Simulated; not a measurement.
# Zr2SeS2: one candidate of a structure search, part 3 of 3

The task: take a trial cell of Zr2SeS2 to zero force and stress.

DFT PBE, scalar-relativistic, plane waves, PAW. Earlier steps stand in the parts before.

**6. Relaxation on the finer mesh**

The end of the coarse run is made exact in the group found at a tolerance of 0.06 Å and reduced to its primitive cell.

input.yaml

```yaml
crystal:
  lattice:
    - [4.3424240051, 0.0, 0.0]
    - [-2.1712120025, 3.7606495024, 0.0]
    - [0.0, 0.0, 6.3418723475]
  atoms:
    - { symbol: Zr, position: [0.0, 0.0, 0.7764585844] }
    - { symbol: Zr, position: [0.0, 0.0, 0.2235414156] }
    - { symbol: Se, position: [0.6666666667, 0.3333333333, 0.0] }
    - { symbol: S, position: [0.6666666667, 0.3333333333, 0.5] }
    - { symbol: S, position: [0.3333333333, 0.6666666667, 0.0] }
basis:
  ecutwfc: 420
kpoints:
  mp_grid: { grid: [12, 12, 6] }
hamiltonian:
  xc: pbe
scf:
  occupations: { method: gaussian, width: 0.1 }
output:
  forces: true
  stress: true
  eigenvalues: true
  write_density: true
  write_potential: true
  elf: true
  volumetric_format: npy
relax:
  adjacent_minimum: "off"
  f_tol: 0.01
  max_steps: 80
  cell: { stress_tol: 0.05 }
```

On the command line:

```
$ dft run input.yaml --threads 1 --pin off --max-ram 2560MiB --backend cpu --events-out ev --progress --plain --runs-dir out
```

Output, shortened:

```text
Warning: RAYON_NUM_THREADS=1 ignored (pool sized by the plan → 1); use --threads N
[...]
Pseudopotentials: kind: paw
Pseudopotential: Zr, paw, valence charge 12, recommended cutoff 420 eV (normal), Zr.paw
Pseudopotential: Se, paw, valence charge 16, recommended cutoff 420 eV (normal), Se.paw
Pseudopotential: S, paw, valence charge 6, recommended cutoff 420 eV (normal), S.paw
Functional definition: PBE
[...]
Crystal: 5 atoms, lattice volume = 103.565 Å³
[...]
    - [4.344182830178597, -2.887911856986967e-11, 0.0]
    - [-2.1720914150642883, 3.7621726896332848, 0.0]
    - [0.0, 0.0, 6.320075204872353]
  atoms:
    - { symbol: Zr, position: [-3.3306690739077814e-17, -1.4802973661453342e-17, 0.7755722907390807] }
    - { symbol: Zr, position: [-3.3306690739077814e-17, -1.4802973661453342e-17, 0.22442770926091912] }
    - { symbol: Se, position: [0.6666666666666665, 0.33333333333333326, 0.0] }
    - { symbol: S, position: [0.6666666666666665, 0.33333333333333326, 0.5] }
    - { symbol: S, position: [0.33333333333333326, 0.6666666666666666, 0.0] }
```

It took 3.3 min on 1 thread of Intel Xeon at 2.50GHz (Skylake/Cascade Lake), shared host; peak memory 0.53 GiB.

Step by step:

| step | energy from step 1 (eV/cell) | largest force component (eV/Å) | pressure (GPa) | volume (Å³) |
| --- | --- | --- | --- | --- |
| 1 | 0.0000 | 0.0409 | -0.11 | 103.56 |
| 2 | 0.0000 | 0.0480 | 0.04 | 103.05 |
| 3 | -0.0009 | 0.0032 | -0.01 | 103.29 |
| 4 | -0.0008 | 0.0032 | -0.01 | 103.29 |

Step 1 is the start. Step 4 repeats the geometry before it on a plane-wave basis chosen anew for that cell, so its energy need not be comparable with the rows above. Step 2 was tried and not accepted.

|  | before | after | change |
| --- | --- | --- | --- |
| a (Å) | 4.342 | 4.344 | 0.0 % |
| b (Å) | 4.342 | 4.344 | 0.0 % |
| c (Å) | 6.342 | 6.320 | -0.3 % |
| volume (Å³/atom) | 20.71 | 20.66 | -0.3 % |
| shortest distance (Å) | 2.507 | 2.508 | 0.0 % |
| space group (0.01 Å) | P-6m2 | P-6m2 | same |

The run keeps the 12 symmetry operations of the start, so it could not have lowered the symmetry.

Density in a lattice plane of the grid's cell (edges 4.34 and 6.32 Å, at 0.333 of the third edge), which holds Se and S.

Ten even steps from ' ' (0.05 e/Å³) to '@' (37.99 e/Å³):
```
                  ..--==..      
                                
                                
                                
                                
                                
                                
                                
                                
                                
                                
                                
                                
                                
                                
                                
                                
                                
                  ..--==..      
                  ::%%@@--      
```
Columns run along the first of these edges and rows up along the second, over one cell in 16 and 20 even steps from the bottom left corner. Atoms in the plane (fractional): Se at (0.67, 0.00), S at (0.67, 0.50).

ELF in the same plane.

Values, 12 rows by 8 columns:
```
0.24 0.34 0.31 0.34 0.75 0.69 0.74 0.65
0.13 0.13 0.12 0.19 0.55 0.69 0.67 0.42
0.08 0.13 0.11 0.09 0.13 0.13 0.13 0.12
0.11 0.05 0.05 0.22 0.60 0.72 0.70 0.50
0.40 0.07 0.11 0.61 0.86 0.73 0.80 0.82
0.52 0.10 0.18 0.69 0.82 0.07 0.33 0.83
0.40 0.07 0.11 0.61 0.86 0.73 0.80 0.82
0.11 0.05 0.05 0.22 0.60 0.72 0.70 0.50
0.08 0.13 0.11 0.09 0.13 0.13 0.13 0.12
0.13 0.13 0.12 0.19 0.55 0.69 0.67 0.42
0.24 0.34 0.31 0.34 0.75 0.69 0.74 0.65
0.29 0.51 0.44 0.39 0.72 0.20 0.40 0.67
```
Columns run along the first of these edges and rows up along the second, over one cell in 8 and 12 even steps from the bottom left corner. Atoms in the plane (fractional): Se at (0.67, 0.00), S at (0.67, 0.50).

Both are smooth fields of the valence electrons: close to the nuclei they are not physical.

Outside the cores ELF peaks at 0.87 in the shell around S, 0.9 Å from S; 0.87 beside S, off the lines to its neighbours, 0.8 Å from S; 0.81 in the shell around Se, 0.8 Å from Se.

**7. Summary of results**

What follows sums up all 3 parts. Changes of volume or cell count from the first structure of part 1.

| quantity | value |
| --- | --- |
| symmetry at the end (tolerance 0.05 Å) | space group P-6m2 (No. 187) |
| conventional cell | a = 4.344 Å, b = 4.344 Å, c = 6.320 Å, α = 90.00°, β = 90.00°, γ = 120.00° |
| volume | 20.66 Å³/atom |
| energy over the elements | -0.52 eV/atom |
| gap on the mesh | none (metal) |

The space group P-6m2 (No. 187) is kept, and the volume per atom shrinks by 18.2 % from the first guess. A negative formation energy is needed for stability but isn't enough; other structures and compounds were not set against it here. No finished test with a distortion of lower symmetry is shown, so the end may be a saddle point. Other magnetic orders were not searched.
